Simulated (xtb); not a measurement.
# C2H4F2Si (SMILES C=C[SiH](F)F): GFN-FF

Aim: the energy change on altering one bond length of C2H4F2Si at GFN-FF, from 2 runs. 

Program for the calculation: xtb 6.7.1.

12 further runs of the same task are left out: 12 set aside as unsound or not needed.

## Step 1: The molecule

C2H4F2Si: 9 atoms, total charge 0, spin state singlet. SMILES: `C=C[SiH](F)F`. The coordinates come from a PBE0-D4/def2-TZVP relaxation. This is one conformer, not always the lowest.

Bond lengths: C1–C2 1.331 Å, C2–Si3 1.838 Å, Si3–F4 1.590 Å, Si3–F5 1.589 Å, C1–H6 1.086 Å, C1–H7 1.086 Å, C2–H8 1.089 Å, Si3–H9 1.476 Å. Some angles: C1–C2–Si3 122.2°, C2–Si3–F4 108.6°, C2–Si3–F5 110.2°, F4–Si3–F5 107.5°, C1–C2–H8 118.7°, Si3–C2–H8 119.1°, C2–C1–H6 121.7°, C2–C1–H7 122.1°, C2–Si3–H9 115.1°, F4–Si3–H9 108.1°.

## Step 2: Energy and gradient at GFN-FF

Input file mol.xyz:

```xyz
9

C      0.74900    -0.69560    -1.16110
C     -0.22780    -0.66900    -0.25740
Si    -0.41100     0.70650     0.94720
F      0.67310     1.82060     0.61530
F     -1.84540     1.37570     0.80270
H      1.47860     0.10510    -1.23530
H      0.85980    -1.51370    -1.86700
H     -0.93290    -1.49790    -0.22540
H     -0.25470     0.32210     2.36370
```

The run is started by

```sh
xtb mol.xyz --grad --gfnff > out.txt 2> xtb.err
```

The program printed:

```text
* xtb version 6.7.1
[...]
         ::                     SUMMARY                     ::
         :::::::::::::::::::::::::::::::::::::::::::::::::::::
         :: total energy              -1.231171028789 Eh    ::
         :: gradient norm              0.034573023855 Eh/a0 ::
         ::.................................................::
         :: bond energy               -1.243236533361 Eh    ::
         :: angle energy               0.012832603641 Eh    ::
         :: torsion energy             0.000080202620 Eh    ::
         :: repulsion energy           0.066992101172 Eh    ::
         :: electrostat energy        -0.064234960504 Eh    ::
         :: dispersion energy         -0.003461235640 Eh    ::
         :: HB energy                 -0.000000316158 Eh    ::
         :: XB energy                  0.000000000000 Eh    ::
         :: bonded atm energy         -0.000142890559 Eh    ::
         :: external energy            0.000000000000 Eh    ::
         :: add. restraining           0.000000000000 Eh    ::
         :: total charge               0.000000000000 e     ::
[...]
molecular dipole:
                 x           y           z       tot (Debye)
 q only:        0.529      -1.616      -0.297       4.387
           -------------------------------------------------
          | TOTAL ENERGY               -1.231171028789 Eh   |
          | GRADIENT NORM               0.034573023855 Eh/α |
           -------------------------------------------------
########################################################################
[WARNING] Runtime exception occurred
-1- gfnff_setup: Could not read topology file.
########################################################################
[...]
```

Standard error:

```text
normal termination of xtb
```

Run time: 0.021 s. Hardware: 1 thread of Intel Xeon Platinum 8375C at 2.90GHz (Ice Lake), shared host.

## Step 3: The distorted shape at the same level

Input file mol.xyz:

```xyz
9

C      0.58637    -0.86273    -1.11131
C     -0.39043    -0.83613    -0.20761
Si    -0.57363     0.53937     0.99699
F      0.67310     1.82060     0.61530
F     -2.00803     1.20857     0.85249
H      1.31597    -0.06203    -1.18551
H      0.69717    -1.68083    -1.81721
H     -1.09553    -1.66503    -0.17561
H     -0.41733     0.15497     2.41349
```

The run is started by

```sh
xtb mol.xyz --gfnff --uhf 0 --grad > out.txt
```

The program printed:

```text
* xtb version 6.7.1
[...]
         ::                     SUMMARY                     ::
         :::::::::::::::::::::::::::::::::::::::::::::::::::::
         :: total energy              -1.210610975481 Eh    ::
         :: gradient norm              0.121463337535 Eh/a0 ::
         ::.................................................::
         :: bond energy               -1.217598197785 Eh    ::
         :: angle energy               0.011754260939 Eh    ::
         :: torsion energy             0.000075632400 Eh    ::
         :: repulsion energy           0.057615302832 Eh    ::
         :: electrostat energy        -0.058903759509 Eh    ::
         :: dispersion energy         -0.003445282123 Eh    ::
         :: HB energy                 -0.000001092306 Eh    ::
         :: XB energy                  0.000000000000 Eh    ::
         :: bonded atm energy         -0.000107839931 Eh    ::
         :: external energy            0.000000000000 Eh    ::
         :: add. restraining           0.000000000000 Eh    ::
         :: total charge               0.000000000000 e     ::
[...]
molecular dipole:
                 x           y           z       tot (Debye)
 q only:        0.511      -1.612      -0.287       4.360
           -------------------------------------------------
          | TOTAL ENERGY               -1.210610975481 Eh   |
          | GRADIENT NORM               0.121463337535 Eh/α |
           -------------------------------------------------
########################################################################
[WARNING] Runtime exception occurred
-1- gfnff_setup: Could not read topology file.
########################################################################
[...]
```

Standard error:

```text
normal termination of xtb
```

Wall time 0.021 s (1 thread of Intel Xeon Platinum 8375C at 2.90GHz (Ice Lake), shared host).

## Step 4: Summary of results

Level: GFN-FF.

```
                                                          quantity         value
                       first shape: steric energy (arbitrary zero)   -1.23117 Eh
                  first shape: dipole moment (from atomic charges)        4.39 D
                                    first shape: dispersion energy  -9.09 kJ/mol
                             first shape: largest force on an atom    1.327 eV/Å
                   distorted shape: steric energy (arbitrary zero)   -1.21061 Eh
              distorted shape: dipole moment (from atomic charges)        4.36 D
                                distorted shape: dispersion energy  -9.05 kJ/mol
                         distorted shape: largest force on an atom    4.452 eV/Å
energy change with the Si3–F4 bond stretched from 1.590 to 1.828 Å      0.559 eV
```

With the Si3–F4 bond stretched from 1.590 to 1.828 Å the energy rises by 0.56 eV (12.9 kcal/mol). The first shape isn't relaxed at this level, so the change isn't measured from a minimum. The largest force (first shape) is 1.33 eV/Å: the shape isn't a stationary point for this species at this level.
